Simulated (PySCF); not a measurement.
# One shape, several levels: C3H9BO (BMe2(OMe))

Wanted: a comparison of 4 runs (HF/def2-SVP, B3LYP/6-31G*, MP2/def2-SVP, CCSD(T)/STO-3G) of C3H9BO (BMe2(OMe)). The job is set up through a Python script.

The results are computed with PySCF 2.14.0.

## 1. The system as given

C3H9BO has 14 atoms, charge 0, and is taken as a singlet. SMILES: `COB(C)C`. Geometry: relaxed at GFN2-xTB.

Bond lengths: B1–C2 1.599 Å, B1–C6 1.591 Å, B1–O10 1.336 Å, O10–C11 1.404 Å, C2–H3 1.089 Å, C2–H4 1.085 Å, C2–H5 1.089 Å, C6–H7 1.088 Å, C6–H8 1.086 Å, C6–H9 1.088 Å, C11–H12 1.092 Å, C11–H13 1.093 Å, C11–H14 1.092 Å. Some angles: C2–B1–C6 120.4°, C2–B1–O10 123.7°, C6–B1–O10 115.8°, B1–O10–C11 126.3°, B1–C2–H3 111.6°, B1–C2–H4 112.4°, B1–C2–H5 111.1°, B1–C6–H7 110.8°, B1–C6–H8 112.3°, B1–C6–H9 111.2°.

## 2. Energy and gradient at HF/def2-SVP (run 1)

Contents of calc.py:

```python
from pyscf import gto, scf

mol = gto.M(
    atom=[
    ('B', (-0.106320, 0.372480, -0.162520)),
    ('C', (1.450340, 0.035110, -0.304190)),
    ('H', (1.910370, -0.151890, 0.665170)),
    ('H', (2.006670, 0.838560, -0.776430)),
    ('H', (1.603910, -0.862930, -0.900810)),
    ('C', (-0.689720, 1.738950, -0.731400)),
    ('H', (-0.243550, 2.590840, -0.222390)),
    ('H', (-1.766960, 1.808190, -0.613250)),
    ('H', (-0.458520, 1.855460, -1.787980)),
    ('O', (-0.991170, -0.438840, 0.423320)),
    ('C', (-0.720140, -1.695120, 0.989820)),
    ('H', (0.332960, -1.809470, 1.255370)),
    ('H', (-0.993850, -2.479160, 0.278670)),
    ('H', (-1.334040, -1.802190, 1.886620)),
],
    max_memory=1860,
    spin=0,
    basis='def2-svp',
    verbose=3,
)

mf = scf.RHF(mol)
mf.conv_tol = 1e-10
mf.kernel()
if not mf.converged:
    mf = mf.newton().run(mf.mo_coeff, mf.mo_occ)

energy = mf.e_tot
print('Final energy', energy)
grad = mf.nuc_grad_method().kernel()
mf.analyze()
```

Started as:

```
$ OMP_NUM_THREADS=1 python calc.py
```

The log of the run:

```text
converged SCF energy = -218.28902973532
[... 14 lines left out ...]
MO #5   energy= -7.60530871675401  occ= 2
[... 9 lines left out ...]
MO #15  energy= -0.533202769392806 occ= 2
[... 9 lines left out ...]
MO #25  energy= 0.249407731961218  occ= 0
[... 9 lines left out ...]
MO #35  energy= 0.509933535516217  occ= 0
[... 9 lines left out ...]
MO #45  energy= 0.837185118164326  occ= 0
[... 9 lines left out ...]
MO #55  energy= 0.967659370788638  occ= 0
[... 9 lines left out ...]
MO #65  energy= 1.52228284178836   occ= 0
[... 9 lines left out ...]
MO #75  energy= 1.83821951764389   occ= 0
[... 9 lines left out ...]
MO #85  energy= 2.17460175727293   occ= 0
[... 9 lines left out ...]
MO #95  energy= 2.66695923643724   occ= 0
[... 9 lines left out ...]
MO #105 energy= 3.13445434503903   occ= 0
[... 9 lines left out ...]
MO #115 energy= 3.88040693600664   occ= 0
[... 15 lines left out ...]
Dipole moment(X, Y, Z, Debye):  0.85338, -1.37685,  0.51526
```

It took 26 s on 1 thread of Intel Xeon at 2.70GHz, shared host; peak memory 0.28 GiB.

## 3. Energy and forces at B3LYP/6-31G(d) (spherical functions) (run 2)

Contents of run.py:

```python
from pyscf import gto, dft

molecule = gto.M(
    atom=[
    ('B', (-0.106320, 0.372480, -0.162520)),
    ('C', (1.450340, 0.035110, -0.304190)),
    ('H', (1.910370, -0.151890, 0.665170)),
    ('H', (2.006670, 0.838560, -0.776430)),
    ('H', (1.603910, -0.862930, -0.900810)),
    ('C', (-0.689720, 1.738950, -0.731400)),
    ('H', (-0.243550, 2.590840, -0.222390)),
    ('H', (-1.766960, 1.808190, -0.613250)),
    ('H', (-0.458520, 1.855460, -1.787980)),
    ('O', (-0.991170, -0.438840, 0.423320)),
    ('C', (-0.720140, -1.695120, 0.989820)),
    ('H', (0.332960, -1.809470, 1.255370)),
    ('H', (-0.993850, -2.479160, 0.278670)),
    ('H', (-1.334040, -1.802190, 1.886620)),
],
    spin=0,
    verbose=3,
    basis='6-31g*',
    max_memory=1860,
)

ks = dft.RKS(molecule, xc='b3lyp')
ks.grids.level = 5
ks.conv_tol = 1e-10
ks.kernel()
if not ks.converged:
    ks = ks.newton().run(ks.mo_coeff, ks.mo_occ)

etot = ks.e_tot
print('E(%s) = %.9f' % ('B3LYP', etot))
grad = ks.nuc_grad_method().kernel()
ks.analyze()
```

Started as:

```
$ OMP_NUM_THREADS=1 python run.py
```

The log of the run:

```text
converged SCF energy = -219.867188462498
[... 17 lines left out ...]
MO #8   energy= -0.687501168725724 occ= 2
[... 7 lines left out ...]
MO #16  energy= -0.374594975486931 occ= 2
[... 7 lines left out ...]
MO #24  energy= 0.142039998372172  occ= 0
[... 7 lines left out ...]
MO #32  energy= 0.26981723478156   occ= 0
[... 7 lines left out ...]
MO #40  energy= 0.577847848360584  occ= 0
[... 7 lines left out ...]
MO #48  energy= 0.847204347482792  occ= 0
[... 7 lines left out ...]
MO #56  energy= 0.9982487762024    occ= 0
[... 7 lines left out ...]
MO #64  energy= 1.45350947417938   occ= 0
[... 7 lines left out ...]
MO #72  energy= 1.92805026183896   occ= 0
[... 7 lines left out ...]
MO #80  energy= 2.30941774134453   occ= 0
[... 7 lines left out ...]
MO #88  energy= 3.00725168732689   occ= 0
[... 15 lines left out ...]
Dipole moment(X, Y, Z, Debye):  0.61657, -1.28862,  0.50750
```

It took 61 s on 1 thread of Intel Xeon at 2.70GHz, shared host; peak memory 0.9 GiB.

Run 3 isn't shown in full; the table further down has it.

## 4. The energy at CCSD(T)/STO-3G (run 4)

Edit calc.py of step 2 so:

```diff
@@ -1,4 +1,5 @@
-from pyscf import gto, scf
+# BMe2(OMe)
+from pyscf import gto, scf, cc
 
-mol = gto.M(
+molecule = gto.M(
     atom=[
@@ -19,17 +20,19 @@
 ],
+    basis='sto-3g',
+    verbose=4,
     max_memory=1860,
-    spin=0,
-    basis='def2-svp',
-    verbose=3,
 )
 
-mf = scf.RHF(mol)
-mf.conv_tol = 1e-10
-mf.kernel()
-if not mf.converged:
-    mf = mf.newton().run(mf.mo_coeff, mf.mo_occ)
+calc0 = scf.RHF(molecule)
+calc0.conv_tol = 1e-10
+calc0.kernel()
+if not calc0.converged:
+    calc0 = calc0.newton().run(calc0.mo_coeff, calc0.mo_occ)
 
-energy = mf.e_tot
-print('Final energy', energy)
-grad = mf.nuc_grad_method().kernel()
-mf.analyze()
+mycc = cc.CCSD(calc0, frozen=5)
+mycc.kernel()
+e_t = mycc.ccsd_t()
+e_final = mycc.e_tot + e_t
+print(f'total energy: {e_final:.8f} hartree')
+dip = calc0.dip_moment()
+pop, q = calc0.mulliken_pop()
```

Started as:

```
$ OMP_NUM_THREADS=1 python calc.py
```

The log of the run:

```text
PySCF version 2.14.0

[... 66 lines left out ...]
converged SCF energy = -215.753465803664
[... 12 lines left out ...]
Init t2, MP2 energy = -215.985921269889  E_corr(MP2) -0.232455466225276
[... 11 lines left out ...]
CCSD converged
[... 2 lines left out ...]
total energy: -216.06051991 hartree
Dipole moment(X, Y, Z, Debye):  0.51556, -1.27177,  0.52936
[... 10 lines left out ...]
pop of  1 C 2pz           0.99829
pop of  2 H 1s            0.95150
pop of  3 H 1s            0.94660
pop of  4 H 1s            0.95020
pop of  5 C 1s            1.99189
pop of  5 C 2s            1.20320
pop of  5 C 2px           1.01389
pop of  5 C 2py           1.07895
pop of  5 C 2pz           1.01254
pop of  6 H 1s            0.94844
pop of  7 H 1s            0.94868
pop of  8 H 1s            0.94894
pop of  9 O 1s            1.99705
pop of  9 O 2s            1.76935
pop of  9 O 2px           1.69895
pop of  9 O 2py           1.26417
pop of  9 O 2pz           1.59139
pop of  10 C 1s           1.99229
pop of  10 C 2s           1.17501
pop of  10 C 2px          1.03219
pop of  10 C 2py          0.84166
pop of  10 C 2pz          1.00522
pop of  11 H 1s           0.93067
pop of  12 H 1s           0.92936
pop of  13 H 1s           0.92558
 ** Mulliken atomic charges  **
charge of    0B =      0.45403
charge of    1C =     -0.30629
charge of    2H =      0.04850
charge of    3H =      0.05340
charge of    4H =      0.04980
charge of    5C =     -0.30047
charge of    6H =      0.05156
charge of    7H =      0.05132
charge of    8H =      0.05106
charge of    9O =     -0.32092
charge of   10C =     -0.04637
charge of   11H =      0.06933
charge of   12H =      0.07064
charge of   13H =      0.07442
```

Wall time 2.1 s (1 thread of Intel Xeon at 2.70GHz, shared host); peak memory 0.11 GiB.

## 5. The series

```tsv
run	level	integration grid	frozen core orbitals	energy (Eh)	dipole moment (D) of the reference	HOMO energy (eV)	LUMO energy (eV)	wall time
1	HF/def2-SVP	–	–	-218.289030	1.70	-11.40	4.50	26 s
2	B3LYP/6-31G* (spherical functions)	5	–	-219.867188	1.52	-7.38	0.98	61 s
3	MP2/def2-SVP	–	5	-218.989198	1.70	-11.40	4.50	54 s
4	CCSD(T)/STO-3G	–	5	-216.060520	1.47	-9.47	8.81	2.1 s
```

## 6. What came out

```
                                          quantity          value
                               run 4: total energy  -216.06052 Eh
       run 4: dipole moment (Hartree–Fock density)         1.47 D
        run 4: HOMO energy (Hartree–Fock orbitals)       -9.47 eV
        run 4: LUMO energy (Hartree–Fock orbitals)        8.81 eV
      run 4: HOMO–LUMO gap (Hartree–Fock orbitals)       18.28 eV
run 4: correlation energy (5 core orbitals frozen)     -307.1 mEh
                             run 4: (T) correction      -4.87 mEh
                              run 4: T1 diagnostic          0.014
```

**Reading.** In run 4 the basis is minimal, so the values are rough. All runs together took 2.4 min, the longest 61 s.
